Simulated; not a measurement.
# BAu: what a guessed cell relaxes into, part 2 of 2

Where does this trial cell of BAu go when cell and atoms are let free?

DFT PBE, scalar-relativistic, plane waves, PAW. The steps go on from the part before.

## 4. Full relaxation

The end of the coarse run is made exact in the group found at a tolerance of 0.06 Å and reduced to its primitive cell.

Input file input.yaml:

```yaml
crystal:
  lattice:
    - [0.0, 2.3524111155, 2.3524111155]
    - [2.3524111155, 0.0, 2.3524111155]
    - [2.3524111155, 2.3524111155, 0.0]
  atoms:
    - { symbol: B, position: [0.0, 0.0, 0.0] }
    - { symbol: Au, position: [0.5, 0.5, 0.5] }
basis:
  ecutwfc: 420
kpoints:
  mp_grid: { grid: [20, 20, 20] }
hamiltonian:
  xc: pbe
scf:
  occupations: { method: gaussian, width: 0.1 }
output:
  forces: true
  stress: true
  eigenvalues: true
  write_density: true
  write_potential: true
  elf: true
  volumetric_format: npy
relax:
  adjacent_minimum: "off"
  f_tol: 0.01
  max_steps: 80
  cell: { stress_tol: 0.05 }
```

Run with:

```
> dft run input.yaml --threads 1 --pin off --max-ram 2048MiB --backend cpu --events-out ev --progress --plain --runs-dir out
```

Output:

```text
Warning: RAYON_NUM_THREADS=1 ignored (pool sized by the plan → 1); use --threads N
Engine: dft, aarch64-unknown-linux-gnu
Pseudopotentials: kind: paw
Pseudopotential: B, paw, valence charge 3, recommended cutoff 420 eV (normal), B.paw
Pseudopotential: Au, paw, valence charge 19, recommended cutoff 420 eV (normal), Au.paw
Functional definition: PBE
  parameter kappa = 0.804
  parameter beta = 0.06672455060314922
  exchange = pbe_x(kappa = kappa, mu = beta*pi^2/3)
  correlation = pbe_c(beta = beta)
Crystal: 2 atoms, lattice volume = 26.036 Å³
Basis set: ecut = 420 eV, 531 PW (Γ), exchange–correlation on 48×48×48 points (8 copies of the dense FFT grid, shifted against one another)
Bands: 15, of which v1, the nominal top of the filled ones, is band 11 counted from 1 (10 counted from 0)
Symmetry: 48 space group operations
Space group: Fm-3m (ITA 225), of the structure as read, at distance tolerance 3.0e-5 Å
k-points: 256 of 8000
Non-local potential: B, projectors of the file, l = 0: 2, l = 1: 2, l = 2: 1
Non-local potential: Au, projectors of the file, l = 0: 3, l = 1: 2, l = 2: 2, l = 3: 1
PAW form: soft (Blöchl's): semilocal exchange-correlation on the pseudo side does not see the compensation charge
PAW one-centre angular grid: B, 110 points (default); XC on 64 Gauss nodes
PAW one-centre angular grid: Au, 590 points (default); XC on 64 Gauss nodes
Initial density: superposition of atomic densities (neutral atoms: chi_scale 0, normalization atom), corrected by the library's trained network
Initial wavefunctions: pseudopotential atomic-orbital guess
Functional: x = pbe(κ = 0.804, μ = 0.2195149727645171), c = pbe(β = 0.06672455060314922)
SCF iter   1: F=—  HF=-13303.239591 eV  |F-HF|=—  |Δ(HF+E_count)|=         —  Δρ=3.00e-3  dr2=1.50e-3  ethr=1.77e-3  ⟨swp⟩=4.3  Hψ=17151  notcnv=0
preconditioner: auto → none  [metal: Δε(μ)=0.023 eV  Ē_g=11.105 eV  σ=0.100 eV  W_gap=0.13  n_scr=8 (ndim 8)  ℏωp=27.2 eV  f_vac=0.000  D(μ)=1.16/eV (n_scr^D=14)  sad-step TF]
SCF iter   2: F=—  HF=-13303.239973 eV  |F-HF|=—  |Δ(HF+E_count)|=   3.82e-4  Δρ=1.79e-3  dr2=7.39e-4  ethr=6.81e-6  ⟨swp⟩=2.4  Hψ=7437  notcnv=0
SCF iter   3: F=—  HF=-13303.239852 eV  |F-HF|=—  |Δ(HF+E_count)|=   1.20e-4  Δρ=3.34e-4  dr2=1.83e-5  ethr=3.36e-6  ⟨swp⟩=1.9  Hψ=5137  notcnv=0
SCF iter   4: F=—  HF=-13303.239843 eV  |F-HF|=—  |Δ(HF+E_count)|=   9.33e-6  Δρ=7.22e-5  dr2=3.26e-7  ethr=8.34e-8  ⟨swp⟩=2.3  Hψ=6063  notcnv=0
iter 5 did not close the SCF: its close was put off for the readings that it lacked (scf_convergence_deferred on its scf_iter line)
SCF iter   5: F=-13303.239843 eV  HF=-13303.239843 eV  |F-HF|=4.42e-9  |Δ(HF+E_count)|=   2.26e-7  Δρ=6.32e-6  dr2=8.67e-9  ethr=1.48e-9  ⟨swp⟩=2.3  Hψ=6126  notcnv=0
SCF iter   6: F=-13303.239843 eV  HF=-13303.239843 eV  |F-HF|=7.82e-11  |Δ(HF+E_count)|=  7.59e-10  Δρ=1.52e-6  dr2=3.67e-10  ethr=3.94e-11  ⟨swp⟩=5.5  Hψ=19461  notcnv=0
SCF 1 converged in 6 iterations: F = -13303.239843 eV  dr2 = 3.67e-10
relax step   1: F+E_penalty+E_count = -13303.23984337 eV  Δ(F+E_penalty+E_count) = +0.000e0 eV  max|allowed force component| = 3.622e-29 eV/Å  Δτ_max = 0.0000 Å  P = -0.434 GPa  Ω = 26.036 Å³  (6 SCF iters, dr2 threshold 1.00e-7 eV, accepted)
Crystal: 2 atoms, lattice volume = 25.941 Å³
Initial density: handed on by an earlier stage of this run
Initial wavefunctions: those handed on with the density
iter 1 solved again at ethr=1.12e-6 eV; its pass at ethr=3.10e-3 eV (dr2=2.46e-4 eV) is discarded
SCF iter   1: F=—  HF=-13303.240071 eV  |F-HF|=—  |Δ(HF+E_count)|=         —  Δρ=8.39e-4  dr2=2.71e-4  ethr=1.12e-6  ⟨swp⟩=1.0  Hψ=18820  notcnv=0
preconditioner: auto → none  [metal: Δε(μ)=0.018 eV  Ē_g=11.124 eV  σ=0.100 eV  W_gap=0.10  n_scr=8 (ndim 8)  ℏωp=27.3 eV  f_vac=0.000  D(μ)=1.13/eV (n_scr^D=14)]
SCF iter   2: F=—  HF=-13303.240016 eV  |F-HF|=—  |Δ(HF+E_count)|=   5.47e-5  Δρ=3.12e-4  dr2=3.59e-5  ethr=1.12e-6  ⟨swp⟩=1.1  Hψ=3877  notcnv=0
SCF iter   3: F=—  HF=-13303.240004 eV  |F-HF|=—  |Δ(HF+E_count)|=   1.28e-5  Δρ=4.64e-5  dr2=7.55e-7  ethr=1.63e-7  ⟨swp⟩=1.9  Hψ=4567  notcnv=0
iter 4 did not close the SCF: its close was put off for the readings that it lacked (scf_convergence_deferred on its scf_iter line)
SCF iter   4: F=-13303.240004 eV  HF=-13303.240004 eV  |F-HF|=4.99e-9  |Δ(HF+E_count)|=   1.33e-7  Δρ=1.12e-5  dr2=7.24e-9  ethr=3.43e-9  ⟨swp⟩=2.2  Hψ=5369  notcnv=0
iter 5 did not close the SCF: its close was put off for the readings that it lacked (scf_convergence_deferred on its scf_iter line)
SCF iter   5: F=-13303.240004 eV  HF=-13303.240004 eV  |F-HF|=3.64e-11  |Δ(HF+E_count)|=   6.28e-9  Δρ=7.15e-7  dr2=7.81e-11  ethr=3.29e-11  ⟨swp⟩=2.3  Hψ=6453  notcnv=0
SCF iter   6: F=-13303.240004 eV  HF=-13303.240004 eV  |F-HF|=1.82e-12  |Δ(HF+E_count)|=  3.64e-12  Δρ=7.81e-8  dr2=9.47e-13  ethr=1.00e-12  ⟨swp⟩=3.9  Hψ=17012  notcnv=0
SCF 2 converged in 6 iterations: F = -13303.240004 eV  dr2 = 9.47e-13
relax step   2: F+E_penalty+E_count = -13303.24000354 eV  Δ(F+E_penalty+E_count) = -1.602e-4 eV  max|allowed force component| = 1.706e-29 eV/Å  Δτ_max = 0.0000 Å  P = +0.121 GPa  Ω = 25.941 Å³  energy of the carried Pulay correction = +6.661e-5 eV  (6 SCF iters, dr2 threshold 2.00e-7 eV, accepted)
Crystal: 2 atoms, lattice volume = 25.961 Å³
iter 1 solved again at ethr=5.25e-8 eV; its pass at ethr=3.10e-3 eV (dr2=1.16e-5 eV) is discarded
SCF iter   1: F=—  HF=-13303.239999 eV  |F-HF|=—  |Δ(HF+E_count)|=         —  Δρ=1.83e-4  dr2=1.29e-5  ethr=5.25e-8  ⟨swp⟩=1.0  Hψ=18791  notcnv=0
preconditioner: auto → none  [metal: Δε(μ)=0.019 eV  Ē_g=11.125 eV  σ=0.100 eV  W_gap=0.11  n_scr=8 (ndim 8)  ℏωp=27.3 eV  f_vac=0.000  D(μ)=1.14/eV (n_scr^D=14)]
SCF iter   2: F=—  HF=-13303.239997 eV  |F-HF|=—  |Δ(HF+E_count)|=   1.85e-6  Δρ=6.76e-5  dr2=1.69e-6  ethr=5.25e-8  ⟨swp⟩=1.1  Hψ=3883  notcnv=0
SCF iter   3: F=—  HF=-13303.239997 eV  |F-HF|=—  |Δ(HF+E_count)|=   5.04e-7  Δρ=1.04e-5  dr2=3.80e-8  ethr=7.69e-9  ⟨swp⟩=1.8  Hψ=4550  notcnv=0
iter 4 did not close the SCF: its close was put off for the readings that it lacked (scf_convergence_deferred on its scf_iter line)
SCF iter   4: F=-13303.239997 eV  HF=-13303.239997 eV  |F-HF|=2.47e-10  |Δ(HF+E_count)|=   7.12e-9  Δρ=2.49e-6  dr2=3.47e-10  ethr=1.73e-10  ⟨swp⟩=2.2  Hψ=5337  notcnv=0
iter 5 did not close the SCF: its close was put off for the readings that it lacked (scf_convergence_deferred on its scf_iter line)
SCF iter   5: F=-13303.239997 eV  HF=-13303.239997 eV  |F-HF|=3.64e-12  |Δ(HF+E_count)|=  2.98e-10  Δρ=1.48e-7  dr2=3.04e-12  ethr=1.58e-12  ⟨swp⟩=2.2  Hψ=6287  notcnv=0
SCF iter   6: F=-13303.239997 eV  HF=-13303.239997 eV  |F-HF|=5.46e-12  |Δ(HF+E_count)|=  9.09e-12  Δρ=1.67e-8  dr2=4.22e-14  ethr=1.00e-12  ⟨swp⟩=4.0  Hψ=15428  notcnv=0
SCF 3 converged in 6 iterations: F = -13303.239997 eV  dr2 = 4.22e-14
relax step   3: F+E_penalty+E_count = -13303.23999677 eV  Δ(F+E_penalty+E_count) = +6.772e-6 eV  max|allowed force component| = 2.547e-29 eV/Å  Δτ_max = 0.0000 Å  P = -0.001 GPa  Ω = 25.961 Å³  energy of the carried Pulay correction = +5.215e-5 eV  (6 SCF iters, accepted)
Initial wavefunctions: pseudopotential atomic-orbital guess (no wavefunctions were taken with the density)
iter 1 solved again at ethr=6.92e-9 eV; its pass at ethr=3.10e-3 eV (dr2=1.52e-6 eV) is discarded
SCF iter   1: F=—  HF=-13303.239944 eV  |F-HF|=—  |Δ(HF+E_count)|=         —  Δρ=7.25e-6  dr2=2.42e-9  ethr=6.92e-9  ⟨swp⟩=3.5  Hψ=29022  notcnv=0
preconditioner: auto → none  [metal: Δε(μ)=0.019 eV  Ē_g=11.124 eV  σ=0.100 eV  W_gap=0.11  n_scr=8 (ndim 8)  ℏωp=27.3 eV  f_vac=0.000  D(μ)=1.14/eV (n_scr^D=14)]
SCF iter   2: F=—  HF=-13303.239945 eV  |F-HF|=—  |Δ(HF+E_count)|=   1.04e-6  Δρ=3.34e-6  dr2=4.09e-10  ethr=1.10e-11  ⟨swp⟩=2.1  Hψ=6641  notcnv=0
iter 3 did not close the SCF: its close was put off for the readings that it lacked (scf_convergence_deferred on its scf_iter line)
SCF iter   3: F=-13303.239945 eV  HF=-13303.239945 eV  |F-HF|=5.46e-11  |Δ(HF+E_count)|=  9.44e-10  Δρ=6.81e-7  dr2=1.82e-11  ethr=1.86e-12  ⟨swp⟩=2.3  Hψ=5995  notcnv=0
iter 4 did not close the SCF: its close was put off for the readings that it lacked (scf_convergence_deferred on its scf_iter line)
SCF iter   4: F=-13303.239945 eV  HF=-13303.239945 eV  |F-HF|=3.64e-12  |Δ(HF+E_count)|=  5.82e-11  Δρ=8.05e-8  dr2=3.69e-13  ethr=1.00e-12  ⟨swp⟩=1.0  Hψ=3840  notcnv=0
iter 5 did not close the SCF: its close was put off for the readings that it lacked (scf_convergence_deferred on its scf_iter line)
SCF iter   5: F=-13303.239945 eV  HF=-13303.239945 eV  |F-HF|=1.82e-12  |Δ(HF+E_count)|=  1.82e-12  Δρ=8.89e-9  dr2=5.52e-15  ethr=1.00e-12  ⟨swp⟩=1.0  Hψ=3840  notcnv=0
iter 6 did not close the SCF: its close was put off for the readings that it lacked (scf_convergence_deferred on its scf_iter line)
SCF iter   6: F=-13303.239945 eV  HF=-13303.239945 eV  |F-HF|=0.00e0  |Δ(HF+E_count)|=  1.82e-12  Δρ=8.18e-10  dr2=7.82e-17  ethr=1.00e-12  ⟨swp⟩=1.0  Hψ=3840  notcnv=0
SCF iter   7: F=-13303.239945 eV  HF=-13303.239945 eV  |F-HF|=1.82e-12  |Δ(HF+E_count)|=  1.82e-12  Δρ=1.15e-10  dr2=1.54e-18  ethr=1.00e-12  ⟨swp⟩=2.0  Hψ=10262  notcnv=0
SCF 4 converged in 7 iterations: F = -13303.239945 eV  dr2 = 1.54e-18
relax step   4: F+E_penalty+E_count = -13303.23994471 eV  Δ(F+E_penalty+E_count) = +5.206e-5 eV  max|allowed force component| = 1.489e-29 eV/Å  Δτ_max = 0.0000 Å  P = -0.002 GPa  Ω = 25.961 Å³  stress off target by 1.57e-3 GPa  SCF on the basis re-selected at this cell (its energy is not comparable with the rows above)  (7 SCF iters)
basis re-selected at this cell: Δ(F+E_penalty+E_count) = +5.206e-5 eV, ΔP = -0.001 GPa vs the last step (what re-selecting the basis moved, of the pressure what is left beyond the Pulay correction that the steps carried, after the strain that the cell walked since its last selection, with what the two solves' SCF thresholds leave and, on support functions, any second-order correction that the steps lacked; it is no measure of the basis error at this ecutwfc). This SCF's stress stands 1.57e-3 GPa from its target on what of the cell is left free (relax.cell.stress_tol is 5.00e-2 GPa) and its largest allowed force component is 1.49e-29 eV/Å (relax.f_tol is 1.00e-2 eV/Å): within both
SCF converged after 7 iterations
Free energy (F): -13303.239945 eV
Harris-Foulkes:  -13303.239945 eV  (|F-HF|=1.82e-12)
Internal energy: -13303.234238 eV  (E = F + TS)
E sigma→0 (E₀):  -13303.237091 eV
Entropy (-TS):   -0.005707 eV (-2.853 meV/atom)
Fermi energy:    16.666547 eV
--- Per-component energies (eV) ---
  E_band       = -270.537357
  E_kinetic    = 646.138784
  E_local      = -2077.063835  (includes V_loc(G=0)·N_el)
  E_nonlocal   = 83.518898
  E_hartree    = 875.367801
  E_xc         = -259.144929
  E_vxc        = -312.189605  (∫ρ·V_xc dr)
  E_paw        = -9783.273964  (= ΣΔE_a)
  E_vpaw       = -361.678622  (= ΣTr[D̂ρ^β])
  E_aug_tail   = 0.001421  (compensation charges beyond the density's cutoff)
  E_ewald      = -2788.778414
  E_smearing   = -0.005707  (= −TS)
  E_closure    = 0.000000  (closes the sum)
  Σ components = -13303.239945   (vs F -13303.239945, Δ=0.00e0)
--- Forces (eV/Å), atoms counted from 1 ---
  atom   1  B     -0.00000000    -0.00000000     0.00000000
  atom   2  Au     0.00000000    -0.00000000    -0.00000000
  max |Σ_I F_I| component: 2.91e-29 eV/Å
--- Stress (GPa, compression-positive) ---
       -0.001571       0.000000       0.000000
        0.000000      -0.001571       0.000000
        0.000000       0.000000      -0.001571
  P = ⅓ Tr σ = -0.0016 GPa (-0.016 kbar)
--- Band table (eV; the first three rows and the last of 256) ---
  k-point 0: bands = ["-90.0390", "-41.4233", "-41.4233", "-41.4233", "4.5427", "11.1833", "11.1833", "11.1833", "11.5407", "11.5407", "18.5793", "18.5793", "18.5793", "25.7612", "28.2843"]
  k-point 1: bands = ["-90.0389", "-41.4243", "-41.4235", "-41.4235", "4.5972", "11.1579", "11.1959", "11.1959", "11.5062", "11.5062", "18.4661", "18.6669", "18.6669", "25.8587", "28.2699"]
  k-point 2: bands = ["-90.0388", "-41.4270", "-41.4239", "-41.4239", "4.7596", "11.0836", "11.1945", "11.1945", "11.4500", "11.4500", "18.1469", "18.9179", "18.9179", "26.1196", "28.1640"]
  k-point 255: bands = ["-90.0375", "-41.4492", "-41.4492", "-41.4386", "7.8063", "10.4751", "10.5778", "10.5778", "12.7967", "15.1520", "15.2524", "15.2524", "16.6529", "25.1780", "28.2767"]
--- Relaxed structure (3 steps of the walk, 3 accepted, 1 SCFs on fresh bases) ---
  F+E_penalty+E_count = -13303.23994471 eV   max|allowed force component| = 1.489e-29 eV/Å   (the final SCF, on the basis selected at the relaxed cell)
  cell:  # Å, volume = 25.9614 Å³
    - [1.6814727708555446e-33, 2.3501692574875874, 2.3501692574875874]
    - [2.3501692574875874, 3.813816303332835e-34, 2.3501692574875874]
    - [2.3501692574875874, 2.3501692574875874, -2.0134432251276433e-33]
  atoms:
    - { symbol: B, position: [2.3985488111434377e-37, -3.464570504898784e-37, -1.4124787442576347e-36] }
    - { symbol: Au, position: [0.5, 0.5, 0.5] }
```

It took 37 s on 1 thread of Arm Neoverse N1, shared host; peak memory 0.39 GiB.

The steps of the relaxation:

```
step  E - E(step 1) (eV/cell)  largest force component (eV/Å)  pressure (GPa)  volume (Å³)
   1                   0.0000                          0.0000           -0.43        26.04
   2                  -0.0002                          0.0000            0.12        25.94
   3                  -0.0002                          0.0000            0.00        25.96
   4                  -0.0001                          0.0000            0.00        25.96
```

Step 1 is the start. Step 4 repeats the geometry before it on a plane-wave basis chosen anew for that cell, so its energy need not be comparable with the rows above.

Lengths and angles in the start's conventional setting:

|  | before | after | change |
| --- | --- | --- | --- |
| a (Å) | 4.705 | 4.700 | -0.1 % |
| b (Å) | 4.705 | 4.700 | -0.1 % |
| c (Å) | 4.705 | 4.700 | -0.1 % |
| volume (Å³/atom) | 13.02 | 12.98 | -0.3 % |
| shortest distance (Å) | 2.352 | 2.350 | -0.1 % |
| space group (0.01 Å) | Fm-3m | Fm-3m | same |

The run keeps the 48 symmetry operations of the start, so it could not have lowered the symmetry.

The maps below are laid out on this run's own conventional cell (a, b, c = 4.700, 4.700, 4.700 Å).

Density in a lattice plane of the grid's cell (edges 4.70 and 4.70 Å, at 0.000 of the third edge), which holds B and Au.

Ten even steps from '0' (0.18 e/Å³) to '9' (14.16 e/Å³):
```
000000001357875310000000
000000000235553200000000
000000000012221000000000
000000000000000000000000
000000000000000000000000
000000000000000000000000
221000000000000000000012
553200000000000000000235
875310000000000000001357
996310000000000000001369
875310000000000000001357
553200000000000000000235
221000000000000000000012
000000000000000000000000
000000000000000000000000
000000000000000000000000
000000000012221000000000
000000000235553200000000
000000001357875310000000
000000001369996310000000
```
Columns run along the first of these edges and rows up along the second, over one cell in 24 and 20 even steps from the bottom left corner. Atoms in the plane (fractional): B at (0.00, 0.00), B at (0.50, 0.50), Au at (0.00, 0.50), Au at (0.50, 1.00).

ELF in the same plane.

Values, 12 rows by 12 columns:
```
0.25 0.51 0.64 0.34 0.40 0.58 0.62 0.58 0.40 0.34 0.64 0.51
0.73 0.64 0.41 0.24 0.29 0.40 0.40 0.40 0.29 0.24 0.41 0.64
0.37 0.34 0.24 0.16 0.24 0.34 0.37 0.34 0.24 0.16 0.24 0.34
0.40 0.40 0.29 0.24 0.41 0.64 0.73 0.64 0.41 0.24 0.29 0.40
0.62 0.58 0.40 0.34 0.64 0.51 0.25 0.51 0.64 0.34 0.40 0.58
0.77 0.62 0.40 0.37 0.73 0.25 0.02 0.25 0.73 0.37 0.40 0.62
0.62 0.58 0.40 0.34 0.64 0.51 0.25 0.51 0.64 0.34 0.40 0.58
0.40 0.40 0.29 0.24 0.41 0.64 0.73 0.64 0.41 0.24 0.29 0.40
0.37 0.34 0.24 0.16 0.24 0.34 0.37 0.34 0.24 0.16 0.24 0.34
0.73 0.64 0.41 0.24 0.29 0.40 0.40 0.40 0.29 0.24 0.41 0.64
0.25 0.51 0.64 0.34 0.40 0.58 0.62 0.58 0.40 0.34 0.64 0.51
0.02 0.25 0.73 0.37 0.40 0.62 0.77 0.62 0.40 0.37 0.73 0.25
```
Columns run along the first of these edges and rows up along the second, over one cell in 12 and 12 even steps from the bottom left corner. Atoms in the plane (fractional): B at (0.00, 0.00), B at (0.50, 0.50), Au at (0.00, 0.50), Au at (0.50, 1.00).

Both are smooth fields of the valence electrons: close to the nuclei they are not physical.

Outside the cores ELF peaks at 0.73 on the B–Au line, 0.8 Å from B.

## 5. Changing settings: xc_grid 1, mp_grid.grid [30, 30, 30]

Input file input.yaml:

```yaml
crystal:
  lattice:
    - [0.0, 2.3501692575, 2.3501692575]
    - [2.3501692575, 0.0, 2.3501692575]
    - [2.3501692575, 2.3501692575, 0.0]
  atoms:
    - { symbol: B, position: [0.0, 0.0, 0.0] }
    - { symbol: Au, position: [0.5, 0.5, 0.5] }
basis:
  ecutwfc: 420
  xc_grid: 1
kpoints:
  mp_grid: { grid: [30, 30, 30] }
hamiltonian:
  xc: pbe
scf:
  occupations: { method: gaussian, width: 0.1 }
output:
  forces: true
  eigenvalues: true
  stress: true
```

Run with:

```
> dft run input.yaml --threads 1 --pin off --max-ram 2048MiB --backend cpu --events-out ev --progress --plain --runs-dir out
```

Output (excerpt; [...] marks lines left out):

```text
Warning: RAYON_NUM_THREADS=1 ignored (pool sized by the plan → 1); use --threads N
[...]
Pseudopotentials: kind: paw
Pseudopotential: B, paw, valence charge 3, recommended cutoff 420 eV (normal), B.paw
Pseudopotential: Au, paw, valence charge 19, recommended cutoff 420 eV (normal), Au.paw
Functional definition: PBE
[...]
Crystal: 2 atoms, lattice volume = 25.961 Å³
Basis set: ecut = 420 eV, 531 PW (Γ)
Bands: 15, of which v1, the nominal top of the filled ones, is band 11 counted from 1 (10 counted from 0)
Symmetry: 48 space group operations
Space group: Fm-3m (ITA 225), of the structure as read, at distance tolerance 3.0e-5 Å
k-points: 752 of 27000
[...]
SCF iter   1: F=—  HF=-13303.240916 eV  |F-HF|=—  |Δ(HF+E_count)|=         —  Δρ=3.05e-3  dr2=1.58e-3  ethr=1.77e-3  ⟨swp⟩=4.3  Hψ=50462  notcnv=0
[...]
SCF iter   6: F=-13303.241139 eV  HF=-13303.241139 eV  |F-HF|=8.19e-11  |Δ(HF+E_count)|=  8.17e-10  Δρ=1.74e-6  dr2=4.66e-10  ethr=4.75e-11  ⟨swp⟩=2.4  Hψ=33180  notcnv=0
[...]
SCF converged after 6 iterations
Free energy (F): -13303.241139 eV
[...]
E sigma→0 (E₀):  -13303.238854 eV
Entropy (-TS):   -0.004570 eV (-2.285 meV/atom)
Fermi energy:    16.668344 eV
[...]
--- Forces (eV/Å), atoms counted from 1 ---
  atom   1  B     -0.00000000    -0.00000000     0.00000000
  atom   2  Au     0.00000000    -0.00000000    -0.00000000
[...]
--- Stress (GPa, compression-positive) ---
        0.074748      -0.000000      -0.000000
        0.000000       0.074748      -0.000000
        0.000000       0.000000       0.074748
  P = ⅓ Tr σ = 0.0747 GPa (0.747 kbar)
--- Band table (eV; the first three rows and the last of 752) ---
  k-point 0: bands = ["-90.0354", "-41.4200", "-41.4200", "-41.4200", "4.5423", "11.1855", "11.1855", "11.1855", "11.5429", "11.5429", "18.5776", "18.5776", "18.5776", "25.7599", "28.2843"]
[...]
```

Run time: 21 s. Hardware: 1 thread of Arm Neoverse N1, shared host; peak memory 0.51 GiB.

```tsv
run	ending	energy change	pressure (GPa)	gap (eV)	force (eV/Å)	cycles	time
step 4	converged	0	0.0	0.00	0.00	-	37 s
variant	converged	-0.6 meV/atom	0.1	0.00	0.00	6	21 s
```

Changing the numerical grids and k-point mesh moves the energy by -0.6 meV/atom.

## 6. What came out

The summary covers parts 1 to 2. Changes of volume or cell count from the first structure of part 1.

```
                              quantity                                                                      value
symmetry at the end (tolerance 0.05 Å)                                                space group Fm-3m (No. 225)
                     conventional cell  a = 4.700 Å, b = 4.700 Å, c = 4.700 Å, α = 90.00°, β = 90.00°, γ = 90.00°
                                volume                                                              12.98 Å³/atom
              energy over the elements                                                              +1.00 eV/atom
                       gap on the mesh                                                               none (metal)
```

In words: The space group Fm-3m (No. 225) is kept, and the volume per atom grows by 79.6 % from the first guess. With a positive formation energy it can't be a ground state. No finished test with a distortion of lower symmetry is shown, so the end may be a saddle point. The runs treat Au without spin-orbit coupling.
